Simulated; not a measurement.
# ScGa5Co: what a guessed cell relaxes into, part 3 of 3

Aim: relax a trial structure of ScGa5Co and see where it ends.

DFT PBE, scalar-relativistic, plane waves, PAW. The steps go on from the part before.

## 4. Relaxation on the finer mesh

The end of the coarse run is made exact in the group found at a tolerance of 0.06 Å and reduced to its primitive cell.

input.yaml reads:

```yaml
crystal:
  lattice:
    - [5.4075524185, 0.0, 0.0]
    - [0.0, 5.4075524185, 0.0]
    - [0.0, 0.0, 6.70181065]
  atoms:
    - { symbol: Sc, position: [0.0, 0.0, 0.8018952823] }
    - { symbol: Ga, position: [0.3147901953, 0.8115464788, 0.5108662783] }
    - { symbol: Ga, position: [0.6852098047, 0.1884535212, 0.5108662783] }
    - { symbol: Ga, position: [0.1884535212, 0.3147901953, 0.5108662783] }
    - { symbol: Ga, position: [0.8115464788, 0.6852098047, 0.5108662783] }
    - { symbol: Ga, position: [0.0, 0.0, 0.2186642783] }
    - { symbol: Co, position: [0.5, 0.5, 0.3207625863], spin: 0.26 }
basis:
  ecutwfc: 420
kpoints:
  mp_grid: { grid: [8, 8, 6] }
hamiltonian:
  xc: pbe
scf:
  occupations: { method: gaussian, width: 0.1 }
output:
  forces: true
  stress: true
  eigenvalues: true
  populations: true
magnetization:
  spin_polarized: true
relax:
  adjacent_minimum: "off"
  f_tol: 0.01
  max_steps: 80
  cell: { stress_tol: 0.05 }
```

Started as:

```console
> dft run input.yaml --threads 4 --pin off --max-ram 8192MiB --backend cpu --events-out ev --progress --plain --runs-dir out
```

Log:

```text
Warning: RAYON_NUM_THREADS=4 ignored (pool sized by the plan → 4); use --threads N
Engine: dft, aarch64-unknown-linux-gnu
Pseudopotentials: kind: paw
Pseudopotential: Sc, paw, valence charge 11, recommended cutoff 420 eV (normal), Sc.paw
Pseudopotential: Ga, paw, valence charge 13, recommended cutoff 420 eV (normal), Ga.paw
Pseudopotential: Co, paw, valence charge 17, recommended cutoff 420 eV (normal), Co.paw
Functional definition: PBE
  parameter kappa = 0.804
  parameter beta = 0.06672455060314922
  exchange = pbe_x(kappa = kappa, mu = beta*pi^2/3)
  correlation = pbe_c(beta = beta)
Crystal: 7 atoms, lattice volume = 195.972 Å³
Basis set: ecut = 420 eV, 3795 PW (Γ), exchange–correlation on 80×80×90 points (8 copies of the dense FFT grid, shifted against one another)
Bands: 56, of which v1, the nominal top of the filled ones, is band 47 counted from 1 (46 counted from 0)
Symmetry: 4 space group operations
Space group: P4 (ITA 75), of the structure as read, at distance tolerance 5.8e-5 Å
Magnetic group: BNS 75.1 (UNI 661), of the structure as read, at distance tolerance 5.8e-5 Å
k-points: 72 of 384 (time reversal used)
Non-local potential: Sc, projectors of the file, l = 0: 3, l = 1: 2, l = 2: 3, l = 3: 1
Non-local potential: Ga, projectors of the file, l = 0: 2, l = 1: 2, l = 2: 3, l = 3: 1
Non-local potential: Co, projectors of the file, l = 0: 3, l = 1: 2, l = 2: 3, l = 3: 1
PAW form: soft (Blöchl's): semilocal exchange-correlation on the pseudo side does not see the compensation charge
PAW one-centre angular grid: Sc, 590 points (default); XC on 64 Gauss nodes
PAW one-centre angular grid: Ga, 590 points (default); XC on 64 Gauss nodes
PAW one-centre angular grid: Co, 590 points (default); XC on 64 Gauss nodes
Initial density: superposition of atomic densities (chi_scale 0.1, normalization cell, long waves kept (reshape's long-wave potential 0.03 eV rms))
Starting moments: Σ|m| = 0.26 μB on 1 of 7 sites
Initial wavefunctions: pseudopotential atomic-orbital guess
Functional: x = pbe(κ = 0.804, μ = 0.2195149727645171), c = pbe(β = 0.06672455060314922)
SCF iter   1: F=—  HF=-26174.204021 eV  |F-HF|=—  |Δ(HF+E_count)|=         —  Δρ=2.38e-2 (↑2.31e-2 ↓2.38e-2)  dr2=1.05e1  dr2_m=7.55e-3  M=0.292 μB ∫|m|=0.343 μB  β_m=0.30  ethr=3.10e-3  ⟨swp⟩=6.3  Hψ=28329  notcnv=0
Mixer restart at iter 1: flushing history
preconditioner: auto → none  [metal: Δε(μ)=0.001 eV  Ē_g=11.361 eV  σ=0.100 eV  W_gap=0.00  n_scr=40 (ndim 8)  ℏωp=23.3 eV  f_vac=0.182  D(μ)=7.81/eV (n_scr^D=64)  sad-step TF]
SCF iter   2: F=—  HF=-26173.474265 eV  |F-HF|=—  |Δ(HF+E_count)|=   7.30e-1  Δρ=1.56e-2 (↑1.56e-2 ↓1.47e-2)  dr2=3.82e0  dr2_m=3.58e-3  M=0.259 μB ∫|m|=0.345 μB  β_m=0.31  ethr=3.10e-3  ⟨swp⟩=2.3  Hψ=10404  notcnv=0  defer=304
SCF iter   3: F=—  HF=-26173.904530 eV  |F-HF|=—  |Δ(HF+E_count)|=   4.30e-1  Δρ=1.15e-2 (↑9.79e-3 ↓1.15e-2)  dr2=7.66e-1  dr2_m=2.72e-3  M=0.267 μB ∫|m|=0.373 μB  β_m=0.37  ethr=3.10e-3  ⟨swp⟩=3.0  Hψ=11804  notcnv=0  defer=304
SCF iter   4: F=—  HF=-26173.654031 eV  |F-HF|=—  |Δ(HF+E_count)|=   2.50e-1  Δρ=1.24e-2 (↑1.24e-2 ↓1.09e-2)  dr2=1.13e0  dr2_m=1.38e-3  M=0.262 μB ∫|m|=0.382 μB  β_m=0.32  ethr=8.23e-4  ⟨swp⟩=2.2  Hψ=16917  notcnv=0  defer=296
SCF iter   5: F=—  HF=-26174.019491 eV  |F-HF|=—  |Δ(HF+E_count)|=   3.65e-1  Δρ=3.08e-3 (↑2.60e-3 ↓3.08e-3)  dr2=4.48e-2  dr2_m=9.23e-4  M=0.265 μB ∫|m|=0.396 μB  β_m=0.34  ethr=8.23e-4  ⟨swp⟩=2.7  Hψ=10889  notcnv=0  defer=296
SCF iter   6: F=—  HF=-26174.082512 eV  |F-HF|=—  |Δ(HF+E_count)|=         —  Δρ=4.68e-3 (↑4.68e-3 ↓1.47e-3)  dr2=5.97e-2  dr2_m=1.16e-2  M=0.319 μB ∫|m|=0.479 μB  β_m=0.34  ethr=4.82e-5  ⟨swp⟩=3.0  Hψ=16934  notcnv=0  defer=290
Mixer restart at iter 6: flushing history
SCF iter   7: F=—  HF=-26174.166167 eV  |F-HF|=—  |Δ(HF+E_count)|=   8.37e-2  Δρ=6.20e-3 (↑1.83e-3 ↓6.20e-3)  dr2=1.25e-1  dr2_m=1.39e-2  M=0.346 μB ∫|m|=0.526 μB  β_m=0.27  ethr=4.82e-5  ⟨swp⟩=2.0  Hψ=15773  notcnv=0  defer=293
SCF iter   8: F=—  HF=-26174.125774 eV  |F-HF|=—  |Δ(HF+E_count)|=   4.04e-2  Δρ=3.18e-3 (↑3.18e-3 ↓1.01e-3)  dr2=3.62e-2  dr2_m=4.83e-3  M=0.320 μB ∫|m|=0.493 μB  β_m=0.14  ethr=4.82e-5  ⟨swp⟩=2.0  Hψ=11506  notcnv=0  defer=287
SCF iter   9: F=—  HF=-26174.143897 eV  |F-HF|=—  |Δ(HF+E_count)|=   1.81e-2  Δρ=2.16e-3 (↑2.16e-3 ↓8.55e-4)  dr2=7.83e-3  dr2_m=3.27e-3  M=0.325 μB ∫|m|=0.508 μB  β_m=0.19  ethr=3.90e-5  ⟨swp⟩=2.0  Hψ=9006  notcnv=0  defer=288
SCF iter  10: F=—  HF=-26174.162791 eV  |F-HF|=—  |Δ(HF+E_count)|=   1.89e-2  Δρ=4.22e-4 (↑4.22e-4 ↓3.64e-4)  dr2=3.86e-4  dr2_m=2.12e-4  M=0.323 μB ∫|m|=0.523 μB  β_m=0.23  ethr=8.42e-6  ⟨swp⟩=2.0  Hψ=9914  notcnv=0  defer=288
SCF iter  11: F=—  HF=-26174.164492 eV  |F-HF|=—  |Δ(HF+E_count)|=   1.70e-3  Δρ=1.88e-4 (↑1.88e-4 ↓1.34e-4)  dr2=9.07e-5  dr2_m=2.85e-5  M=0.324 μB ∫|m|=0.531 μB  β_m=0.32  ethr=4.15e-7  ⟨swp⟩=2.3  Hψ=11009  notcnv=0  defer=288
SCF iter  12: F=—  HF=-26174.164773 eV  |F-HF|=—  |Δ(HF+E_count)|=   2.81e-4  Δρ=7.78e-5 (↑7.78e-5 ↓6.34e-5)  dr2=1.09e-5  dr2_m=5.12e-6  M=0.324 μB ∫|m|=0.536 μB  β_m=0.57  ethr=9.75e-8  ⟨swp⟩=2.6  Hψ=15468  notcnv=0  defer=288
SCF iter  13: F=—  HF=-26174.164788 eV  |F-HF|=—  |Δ(HF+E_count)|=   1.45e-5  Δρ=7.85e-5 (↑4.00e-5 ↓7.85e-5)  dr2=1.11e-5  dr2_m=5.44e-6  M=0.324 μB ∫|m|=0.540 μB  β_m=0.79  ethr=1.17e-8  ⟨swp⟩=2.6  Hψ=15813  notcnv=0  defer=288
SCF iter  14: F=—  HF=-26174.164786 eV  |F-HF|=—  |Δ(HF+E_count)|=   2.43e-6  Δρ=1.30e-4 (↑1.45e-5 ↓1.30e-4)  dr2=3.44e-5  dr2_m=8.77e-6  M=0.325 μB ∫|m|=0.545 μB  β_m=0.84  ethr=1.17e-8  ⟨swp⟩=2.0  Hψ=12379  notcnv=0  defer=288  recentre
SCF iter  15: F=—  HF=-26174.164781 eV  |F-HF|=—  |Δ(HF+E_count)|=   4.16e-6  Δρ=1.36e-4 (↑6.65e-5 ↓1.36e-4)  dr2=8.23e-5  dr2_m=2.58e-6  M=0.328 μB ∫|m|=0.551 μB  β_m=0.66  ethr=1.17e-8  ⟨swp⟩=2.1  Hψ=14566  notcnv=0  defer=288
SCF iter  16: F=—  HF=-26174.164799 eV  |F-HF|=—  |Δ(HF+E_count)|=   1.74e-5  Δρ=4.98e-5 (↑4.98e-5 ↓3.16e-5)  dr2=1.86e-5  dr2_m=1.93e-6  M=0.333 μB ∫|m|=0.559 μB  β_m=0.64  ethr=1.17e-8  ⟨swp⟩=2.5  Hψ=15401  notcnv=0  defer=288
SCF iter  17: F=—  HF=-26174.164802 eV  |F-HF|=—  |Δ(HF+E_count)|=   2.98e-6  Δρ=5.37e-5 (↑5.37e-5 ↓4.54e-5)  dr2=4.51e-5  dr2_m=1.54e-7  M=0.333 μB ∫|m|=0.559 μB  β_m=0.45  ethr=1.17e-8  ⟨swp⟩=2.1  Hψ=14210  notcnv=0  defer=288
SCF iter  18: F=—  HF=-26174.164794 eV  |F-HF|=—  |Δ(HF+E_count)|=   8.12e-6  Δρ=1.80e-5 (↑1.26e-5 ↓1.80e-5)  dr2=2.58e-6  dr2_m=2.14e-7  M=0.335 μB ∫|m|=0.563 μB  β_m=0.44  ethr=1.17e-8  ⟨swp⟩=2.0  Hψ=14182  notcnv=0  defer=288
SCF iter  19: F=—  HF=-26174.164794 eV  |F-HF|=—  |Δ(HF+E_count)|=   3.83e-7  Δρ=1.01e-5 (↑5.57e-6 ↓1.01e-5)  dr2=1.97e-7  dr2_m=7.93e-8  M=0.336 μB ∫|m|=0.564 μB  β_m=0.55  ethr=2.78e-9  ⟨swp⟩=2.0  Hψ=9345  notcnv=0  defer=288
SCF iter  20: F=—  HF=-26174.164794 eV  |F-HF|=—  |Δ(HF+E_count)|=   2.81e-7  Δρ=6.42e-6 (↑5.66e-6 ↓6.42e-6)  dr2=2.79e-7  dr2_m=1.38e-8  M=0.336 μB ∫|m|=0.563 μB  β_m=0.60  ethr=2.12e-10  ⟨swp⟩=3.0  Hψ=15400  notcnv=0  defer=288
SCF iter  21: F=—  HF=-26174.164794 eV  |F-HF|=—  |Δ(HF+E_count)|=   8.68e-8  Δρ=1.45e-6 (↑1.44e-6 ↓1.45e-6)  dr2=1.07e-8  dr2_m=1.69e-9  M=0.336 μB ∫|m|=0.563 μB  β_m=0.64  ethr=2.12e-10  ⟨swp⟩=2.0  Hψ=10031  notcnv=0  defer=288
SCF iter  22: F=-26174.164794 eV  HF=-26174.164794 eV  |F-HF|=5.97e-10  |Δ(HF+E_count)|=   3.75e-9  Δρ=6.38e-7 (↑3.27e-7 ↓6.38e-7)  dr2=1.05e-9  dr2_m=3.23e-10  M=0.336 μB ∫|m|=0.563 μB  ethr=1.15e-11  ⟨swp⟩=9.5  Hψ=28060  notcnv=0
SCF 1 converged in 22 iterations: F = -26174.164794 eV  dr2 = 1.05e-9
relax step   1: F+E_penalty+E_count = -26174.16479439 eV  Δ(F+E_penalty+E_count) = +0.000e0 eV  max|allowed force component| = 1.033e-1 eV/Å  Δτ_max = 0.0000 Å  P = +0.046 GPa  Ω = 195.972 Å³  (22 SCF iters, dr2 threshold 1.00e-7 eV, accepted)
[... 29 lines left out ...]
relax step   2: F+E_penalty+E_count = -26174.16607478 eV  Δ(F+E_penalty+E_count) = -1.280e-3 eV  max|allowed force component| = 9.745e-2 eV/Å  Δτ_max = 0.0174 Å  P = -0.096 GPa  Ω = 196.180 Å³  energy of the carried Pulay correction = -4.654e-5 eV  (19 SCF iters, dr2 threshold 6.67e-7 eV, accepted)
[... 21 lines left out ...]
relax step   3: F+E_penalty+E_count = -26174.16716211 eV  Δ(F+E_penalty+E_count) = -1.087e-3 eV  max|allowed force component| = 2.470e-2 eV/Å  Δτ_max = 0.0056 Å  P = -0.035 GPa  Ω = 196.058 Å³  energy of the carried Pulay correction = -1.939e-5 eV  (15 SCF iters, dr2 threshold 5.94e-7 eV, accepted)
[... 22 lines left out ...]
relax step   4: F+E_penalty+E_count = -26174.16758798 eV  Δ(F+E_penalty+E_count) = -4.259e-4 eV  max|allowed force component| = 3.124e-2 eV/Å  Δτ_max = 0.0196 Å  P = -0.031 GPa  Ω = 196.617 Å³  energy of the carried Pulay correction = -1.442e-4 eV  (17 SCF iters, dr2 threshold 3.81e-8 eV, accepted)
[... 24 lines left out ...]
relax step   5: F+E_penalty+E_count = -26174.16793877 eV  Δ(F+E_penalty+E_count) = -3.508e-4 eV  max|allowed force component| = 3.431e-3 eV/Å  Δτ_max = 0.0040 Å  P = +0.008 GPa  Ω = 196.175 Å³  energy of the carried Pulay correction = -4.550e-5 eV  (18 SCF iters, dr2 threshold 6.10e-8 eV, accepted)
[... 28 lines left out ...]
relax step   6: F+E_penalty+E_count = -26174.16796068 eV  Δ(F+E_penalty+E_count) = -2.191e-5 eV  max|allowed force component| = 3.392e-3 eV/Å  Δτ_max = 0.0000 Å  P = +0.008 GPa  Ω = 196.175 Å³  stress off target by 1.35e-2 GPa  SCF on the basis re-selected at this cell (its energy is not comparable with the rows above)  (23 SCF iters)
basis re-selected at this cell: Δ(F+E_penalty+E_count) = -2.191e-5 eV, ΔP = +0.000 GPa vs the last step (what re-selecting the basis moved, of the pressure what is left beyond the Pulay correction that the steps carried, after the strain that the cell walked since its last selection, with what the two solves' SCF thresholds leave and, on support functions, any second-order correction that the steps lacked; it is no measure of the basis error at this ecutwfc). The dense FFT grid was sized anew with the basis: this SCF ran on 40×40×48 points, the steps before it on 40×40×45, so part of this shift can come from that change (see relax.cell in the input reference). This SCF's stress stands 1.35e-2 GPa from its target on what of the cell is left free (relax.cell.stress_tol is 5.00e-2 GPa) and its largest allowed force component is 3.39e-3 eV/Å (relax.f_tol is 1.00e-2 eV/Å): within both
SCF converged after 23 iterations
Magnetization: 0.2952 μB (46.6476 up, 46.3524 down)
Absolute magnetization: 0.4923 μB (∫|ρ↑−ρ↓|, with the PAW one-centre terms)
Spin contamination: 0.0405 ħ² per cell (⟨S²⟩ above its minimum at these occupations)
Per-site moments (μB) at R_I (Å): [(-0.010614091559091031, 1.148989724511181), (-0.003996887807274657, 0.9629930139011538), (-0.003996887807274674, 0.9629930139011541), (-0.003996887807274771, 0.9629930139011541), (-0.003996887807274789, 0.9629930139011538), (-0.005128394298678782, 1.148989724511181), (0.3417611906050145, 0.9629930139011538)]
Free energy (F): -26174.167961 eV
Harris-Foulkes:  -26174.167961 eV  (|F-HF|=4.37e-11)
Internal energy: -26174.139415 eV  (E = F + TS)
E sigma→0 (E₀):  -26174.153688 eV
Entropy (-TS):   -0.028546 eV (-4.078 meV/atom)
Fermi energy:    5.477812 eV
--- Per-component energies (eV) ---
  E_band       = -1103.595858
  E_kinetic    = 1289.728513
  E_local      = -19974.866700  (includes V_loc(G=0)·N_el)
  E_nonlocal   = 2657.194291
  E_hartree    = 9094.494667
  E_xc         = -606.753080
  E_vxc        = -620.303894  (∫ρ·V_xc dr)
  E_paw        = -12404.602247  (= ΣΔE_a)
  E_vpaw       = -2644.337551  (= ΣTr[D̂ρ^β])
  E_aug_tail   = -0.000451  (compensation charges beyond the density's cutoff)
  E_ewald      = -6229.334409
  E_smearing   = -0.028546  (= −TS)
  E_closure    = -0.000000  (closes the sum)
  Σ components = -26174.167961   (vs F -26174.167961, Δ=0.00e0)
--- Forces (eV/Å), atoms counted from 1 ---
  atom   1  Sc     0.00000000     0.00000000     0.00339309
  atom   2  Ga     0.00014764     0.00141976     0.00048700
  atom   3  Ga    -0.00014764    -0.00141976     0.00048700
  atom   4  Ga    -0.00141976     0.00014764     0.00048700
  atom   5  Ga     0.00141976    -0.00014764     0.00048700
  atom   6  Ga     0.00000000     0.00000000    -0.00248288
  atom   7  Co     0.00000000     0.00000000    -0.00285158
  max |Σ_I F_I| component: 6.63e-6 eV/Å
--- Stress (GPa, compression-positive) ---
        0.005705       0.000000      -0.000000
       -0.000000       0.005705      -0.000000
       -0.000000      -0.000000       0.013487
  P = ⅓ Tr σ = 0.0083 GPa (0.083 kbar)
--- Band table (eV; the first three rows and the last of 144) ---
  k-point 0 ↑: bands = ["-88.7690", "-52.1326", "-52.1016", "-52.1016", "-44.6566", "-23.3555", "-23.3555", "-23.1713", "-9.2635", "-9.2558", "-9.2539", "-9.2539", "-9.2349", "-9.2091", "-9.2091", "-9.2032", "-9.1756", "-9.1364", "-9.1127", "-9.0674", "-9.0531", "-9.0531", "-9.0485", "-8.9934", "-8.9934", "-8.9864", "-8.9438", "-8.9424", "-8.9424", "-8.9129", "-8.9006", "-8.9006", "-8.8315", "-4.1497", "0.1626", "0.5996", "0.5996", "1.4695", "2.1837", "3.2844", "3.6855", "4.0894", "4.0894", "4.7348", "4.7485", "5.3700", "5.3700", "5.7948", "6.4515", "6.5862", "6.5862", "6.7534", "7.2075", "8.0546", "8.0546", "8.1076"]
[... 3 lines left out ...]
--- Relaxed structure (5 steps of the walk, 5 accepted, 1 SCFs on fresh bases) ---
  F+E_penalty+E_count = -26174.16796068 eV   max|allowed force component| = 3.392e-3 eV/Å   (the final SCF, on the basis selected at the relaxed cell)
  cell:  # Å, volume = 196.1751 Å³
    - [5.392949412432943, 7.173243223296036e-33, 5.012043981375782e-18]
    - [7.887774321984827e-33, 5.392949412432943, -3.1153397517797724e-33]
    - [6.211640153082432e-18, -3.860973599704373e-33, 6.74514301339254]
  atoms:
    - { symbol: Sc, position: [3.5809776550860094e-19, -2.0049776471445752e-20, 0.8037410228494902] }
    - { symbol: Ga, position: [0.31047327498810456, 0.8076456715718824, 0.5109882648764251] }
    - { symbol: Ga, position: [0.6895267250118954, 0.19235432842811745, 0.5109882648764251] }
    - { symbol: Ga, position: [0.19235432842811745, 0.31047327498810456, 0.5109882648764251] }
    - { symbol: Ga, position: [0.8076456715718824, 0.6895267250118954, 0.5109882648764251] }
    - { symbol: Ga, position: [-4.29414039026335e-19, -2.0049776471446177e-20, 0.21669440718072314] }
    - { symbol: Co, position: [0.5, 0.5, 0.32039877056408567] }
--- Löwdin populations: 7 sites ---
  site symbol       q [e]    m [muB]
     0     Sc     10.0820    -0.0145
     1     Ga     13.2248    -0.0084
     2     Ga     13.2248    -0.0084
     3     Ga     13.2248    -0.0084
     4     Ga     13.2248    -0.0084
     5     Ga     13.2975    -0.0161
     6     Co     16.4780     0.3622
  spilling = 0.002615 (of n_electrons = 93.000000)
```

Run time: 6.9 min. Hardware: 4 threads of Arm Neoverse V2, shared host; peak memory 1.4 GiB.

Relaxation path:

```csv
step,E - E(step 1) (eV/cell),largest force component (eV/Å),pressure (GPa),volume (Å³)
1,0.0000,0.1033,0.05,195.97
2,-0.0013,0.0975,-0.10,196.18
3,-0.0024,0.0247,-0.03,196.06
4,-0.0028,0.0312,-0.03,196.62
5,-0.0031,0.0034,0.01,196.18
6,-0.0032,0.0034,0.01,196.18
```

Step 1 is the start. Step 6 repeats the geometry before it on a plane-wave basis chosen anew for that cell, so its energy need not be comparable with the rows above.

|  | before | after | change |
| --- | --- | --- | --- |
| a (Å) | 5.408 | 5.393 | -0.3 % |
| b (Å) | 5.408 | 5.393 | -0.3 % |
| c (Å) | 6.702 | 6.745 | +0.6 % |
| volume (Å³/atom) | 28.00 | 28.03 | +0.1 % |
| shortest distance (Å) | 2.338 | 2.335 | -0.1 % |
| space group (0.01 Å) | P4 | P4 | same |

Forces and stress were held to the start's 4 operations: a distortion of lower symmetry was not tested.

By site:

| atom | moment in the atom's sphere (μB) | Löwdin electrons |
| --- | --- | --- |
| Sc1 | -0.01 | 10.08 |
| Ga2 | 0.00 | 13.22 |
| Ga3 | 0.00 | 13.22 |
| Ga4 | 0.00 | 13.22 |
| Ga5 | 0.00 | 13.22 |
| Ga6 | -0.01 | 13.30 |
| Co7 | 0.34 | 16.48 |

The Löwdin counts miss 0.24 of the 93 electrons, which the atomic orbitals do not span, so they are no charges.

## 5. Changed: occupations.width 0.01, dr2_threshold 1.0e-09

input.yaml reads:

```yaml
crystal:
  lattice:
    - [5.3929494124, 0.0, 0.0]
    - [0.0, 5.3929494124, 0.0]
    - [0.0, 0.0, 6.7451430134]
  atoms:
    - { symbol: Sc, position: [0.0, 0.0, 0.8037410228] }
    - { symbol: Ga, position: [0.310473275, 0.8076456716, 0.5109882649] }
    - { symbol: Ga, position: [0.689526725, 0.1923543284, 0.5109882649] }
    - { symbol: Ga, position: [0.1923543284, 0.310473275, 0.5109882649] }
    - { symbol: Ga, position: [0.8076456716, 0.689526725, 0.5109882649] }
    - { symbol: Ga, position: [0.0, 0.0, 0.2166944072] }
    - { symbol: Co, position: [0.5, 0.5, 0.3203987706], spin: 0.26 }
basis:
  ecutwfc: 420
kpoints:
  mp_grid: { grid: [8, 8, 6] }
hamiltonian:
  xc: pbe
scf:
  occupations: { method: gaussian, width: 0.01 }
  convergence: { dr2_threshold: 1.0e-09 }
output:
  forces: true
  eigenvalues: true
  stress: true
magnetization:
  spin_polarized: true
```

Started as:

```console
> dft run input.yaml --threads 4 --pin off --max-ram 8192MiB --backend cpu --events-out ev --progress --plain --runs-dir out
```

Log (excerpt; [...] marks lines left out):

```text
Warning: output.stress: scf.convergence.dr2_threshold = 1e-9 eV is looser than the 7e-10 eV advised for a printed stress (1e-10 eV for each atom of the cell: 7). What an SCF threshold leaves in a stress goes as its square root, and in the free energy as the threshold itself, and one [...]
Warning: RAYON_NUM_THREADS=4 ignored (pool sized by the plan → 4); use --threads N
[...]
Pseudopotentials: kind: paw
Pseudopotential: Sc, paw, valence charge 11, recommended cutoff 420 eV (normal), Sc.paw
Pseudopotential: Ga, paw, valence charge 13, recommended cutoff 420 eV (normal), Ga.paw
[...]
  atom   1  Sc    -0.00000000     0.00000000    -0.00695363
  atom   2  Ga     0.00073785     0.01322164     0.00016610
  atom   3  Ga    -0.00073785    -0.01322164     0.00016610
  atom   4  Ga    -0.01322164     0.00073785     0.00016610
  atom   5  Ga     0.01322164    -0.00073785     0.00016610
  atom   6  Ga     0.00000000     0.00000000    -0.00541799
  atom   7  Co    -0.00000000     0.00000000     0.01172464
[...]
--- Stress (GPa, compression-positive) ---
        0.006440      -0.000000       0.000000
        0.000000       0.006440      -0.000000
        0.000000      -0.000000      -0.016023
  P = ⅓ Tr σ = -0.0010 GPa (-0.010 kbar)
--- Band table (eV; the first three rows and the last of 144) ---
[...]
```

Run time: 70 s. Hardware: 4 threads of Arm Neoverse V2, shared host; peak memory 1.3 GiB.

| run | ending | energy change | pressure (GPa) | gap (eV) | abs. moment (μB) | force (eV/Å) | cycles | time |
| --- | --- | --- | --- | --- | --- | --- | --- | --- |
| step 4 | converged | 0 | 0.0 | 0.00 | 0.49 | 0.00 | - | 6.9 min |
| variant | converged | -0.1 meV/atom (σ→0) | 0.0 | 0.00 | 0.48 | 0.01 | 22 | 70 s |

Changing the smearing and convergence setting leaves the energy as it was (-0.1 meV/atom).

## 6. Outcome

The summary covers parts 1 to 3. Changes of volume or cell count from the first structure of part 1.

```
                              quantity                                                                      value
symmetry at the end (tolerance 0.05 Å)                                                    space group P4 (No. 75)
                     conventional cell  a = 5.393 Å, b = 5.393 Å, c = 6.745 Å, α = 90.00°, β = 90.00°, γ = 90.00°
                                volume                                                              28.03 Å³/atom
              energy over the elements                                                              +0.42 eV/atom
                       gap on the mesh                                                               none (metal)
                          total moment                                                               0.30 μB/cell
```

In words: The space group P4 (No. 75) is kept, and the volume per atom grows by 40.4 % from the first guess. With a positive formation energy it can't be a ground state. No finished test with a distortion of lower symmetry is shown, so the end may be a saddle point. Where forces pass 15 eV/Å atoms stand far too close, the PAW spheres overlap strongly and those numbers are rough. Other magnetic orders were not searched.
